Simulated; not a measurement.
Debugging energies of removing a hydrogen of F₂GeH₄Si, SMILES [F][GeH]([F])[SiH3] (unnamed code through its Python package).

The script, `bde_f2geh4si.py`:
```python
'''X-H bond energies and deprotonation of F2GeH4Si without relaxation.'''

import dft
from ase import Atoms

BASIS_SET = 'cc-pVDZ'
XC = 'B3LYP'


def energy(molecule, charge=0, unpaired=0):
    calc = molecule.calculation().basis(gaussian=BASIS_SET).functional(XC)
    if charge:
        calc = calc.charge(charge)
    if unpaired:
        calc = calc.spin('collinear', total=unpaired)
    report = calc.run().report
    if report['published_state_doubts']:
        print('  doubts:', report['published_state_doubts'])
    return report['etot']

def without(molecule, index):
    rest = dft.Crystal.molecule()
    for i, site in enumerate(molecule.cartesian_sites):
        if i != index:
            rest = rest.atom(site.symbol, site.position_ang)
    return rest


def main() -> None:
    atoms = Atoms(['F', 'Ge', 'F', 'Si', 'H', 'H', 'H', 'H'], positions=[
        [1.592, -1.0172, 1.5247],
        [1.112, -0.0011, 0.1151],
        [1.6137, 1.6576, 0.3565],
        [-1.105, -0.0237, -0.1775],
        [1.8062, -0.5816, -1.1653],
        [-1.6234, -1.4041, -0.3879],
        [-1.5102, 0.7838, -1.3397],
        [-1.7932, 0.5293, 1.0183],
    ])
    f2geh4si = dft.Crystal.molecule_from_ase(atoms)

    whole = energy(f2geh4si, 0)
    hydrogen = energy(dft.Crystal.molecule().atom('H', (0, 0, 0)), 0, 1)
    print(f'E(molecule) = {whole:.5f} eV, E(H) = {hydrogen:.5f} eV')
    for index in [4, 7]:
        radical = energy(without(f2geh4si, index), 0, 1)
        print(f'H{index}: homolysis {(radical + hydrogen - whole):.3f} eV')
        anion = energy(without(f2geh4si, index), -1)
        print(f'H{index}: loss of a proton {(anion - whole):.3f} eV')


if __name__ == '__main__':
    main()
```

```console
$ python bde_f2geh4si.py
Traceback (most recent call last):
  File "bde_f2geh4si.py", line 53, in <module>
    main()
    ~~~~^^
  File "bde_f2geh4si.py", line 42, in main
    whole = energy(f2geh4si, 0)
  File "bde_f2geh4si.py", line 19, in energy
    return report['etot']
           ~~~~~~^^^^^^^^
KeyError: 'etot'
$ echo $?
1
```

What is wrong, and how is it mended?

The fault: the report has no such key (the free energy stands under free_energy_ev). The change:

`bde_f2geh4si.py`
```python
'''X-H bond energies and deprotonation of F2GeH4Si without relaxation.'''

import dft
from ase import Atoms

BASIS_SET = 'cc-pVDZ'
XC = 'B3LYP'


def energy(molecule, charge=0, unpaired=0):
    calc = molecule.calculation().basis(gaussian=BASIS_SET).functional(XC)
    if charge:
        calc = calc.charge(charge)
    if unpaired:
        calc = calc.spin('collinear', total=unpaired)
    report = calc.run().report
    if report['published_state_doubts']:
        print('  doubts:', report['published_state_doubts'])
    return report['free_energy_ev']

def without(molecule, index):
    rest = dft.Crystal.molecule()
    for i, site in enumerate(molecule.cartesian_sites):
        if i != index:
            rest = rest.atom(site.symbol, site.position_ang)
    return rest


def main() -> None:
    atoms = Atoms(['F', 'Ge', 'F', 'Si', 'H', 'H', 'H', 'H'], positions=[
        [1.592, -1.0172, 1.5247],
        [1.112, -0.0011, 0.1151],
        [1.6137, 1.6576, 0.3565],
        [-1.105, -0.0237, -0.1775],
        [1.8062, -0.5816, -1.1653],
        [-1.6234, -1.4041, -0.3879],
        [-1.5102, 0.7838, -1.3397],
        [-1.7932, 0.5293, 1.0183],
    ])
    f2geh4si = dft.Crystal.molecule_from_ase(atoms)

    whole = energy(f2geh4si, 0)
    hydrogen = energy(dft.Crystal.molecule().atom('H', (0, 0, 0)), 0, 1)
    print(f'E(molecule) = {whole:.5f} eV, E(H) = {hydrogen:.5f} eV')
    for index in [4, 7]:
        radical = energy(without(f2geh4si, index), 0, 1)
        print(f'H{index}: homolysis {(radical + hydrogen - whole):.3f} eV')
        anion = energy(without(f2geh4si, index), -1)
        print(f'H{index}: loss of a proton {(anion - whole):.3f} eV')


if __name__ == '__main__':
    main()
```

The mended script runs so:

```console
$ python bde_f2geh4si.py
E(molecule) = -69897.24537 eV, E(H) = -13.63992 eV
H4: homolysis 3.586 eV
H4: loss of a proton 15.957 eV
H7: homolysis 3.910 eV
H7: loss of a proton 16.064 eV
```

Notes:
- Total energies depend on the basis set; only differences at equal settings carry meaning.
- The geometry is a force-field or estimated start, not a minimum of this method, and the basis set is short of its limit. All parts are taken at fixed geometry, without zero-point energy.
- b3lyp holds the VWN-RPA fit, as in Gaussian; the form of ORCA and Turbomole is b3lyp5.
- Anions want diffuse functions, which this basis lacks.
- It ran for 24 s on 1 thread of Arm Neoverse V2, with other jobs on the host, peak memory 0.34 GiB.

(Lines on the test bed's own set-up are left out of the output.)
